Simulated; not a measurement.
# C3O4: the cost of one run

Program: an electronic-structure code. Level of theory: the levels named in each step. These are calculated values, not measurements.

**1. The starting structure**

Bond lengths: O1–C2 1.145 Å, C2–O3 1.142 Å, C4–O5 1.128 Å, C6–O7 1.128 Å. Angles: O1–C2–O3 179.6°.

As a file:

```xyz
7

O    -0.3570   -0.6822   -0.4405
C    -1.2129   -1.4429   -0.4545
O    -2.0688   -2.1989   -0.4754
C    -0.0136    2.0326   -0.0746
O     0.4511    2.2101   -1.0869
C     1.5855   -0.5091    1.4068
O     1.7052    0.6105    1.3439
```

**2. A rough first relaxation, PBE-D4/def2-SVP**

Input file input.yaml:

```yaml
crystal:
  periodic: [false, false, false]
  atoms:
    - { symbol: O, position_ang: [-0.35703, -0.68219, -0.44047] }
    - { symbol: C, position_ang: [-1.21295, -1.44286, -0.45452] }
    - { symbol: O, position_ang: [-2.06878, -2.19893, -0.47543] }
    - { symbol: C, position_ang: [-0.01362, 2.03256, -0.07455] }
    - { symbol: O, position_ang: [0.45112, 2.21007, -1.08692] }
    - { symbol: C, position_ang: [1.58548, -0.50909, 1.40676] }
    - { symbol: O, position_ang: [1.70525, 0.61054, 1.34393] }
basis:
  gaussian: { orbitals: def2-SVP }
hamiltonian:
  xc: pbe
  dispersion: d4
relax:
  f_tol: 0.03
  max_steps: 200
```

Started as:

```bash
$ dft run input.yaml --threads 4 --pin off --max-ram 10240MiB --backend cpu --events-out ev --progress --plain --runs-dir out
```

Q: Estimate wall time and peak memory on 4 threads of Arm Neoverse N1, shared host.

About 32 s, with a peak of 0.13 GiB.
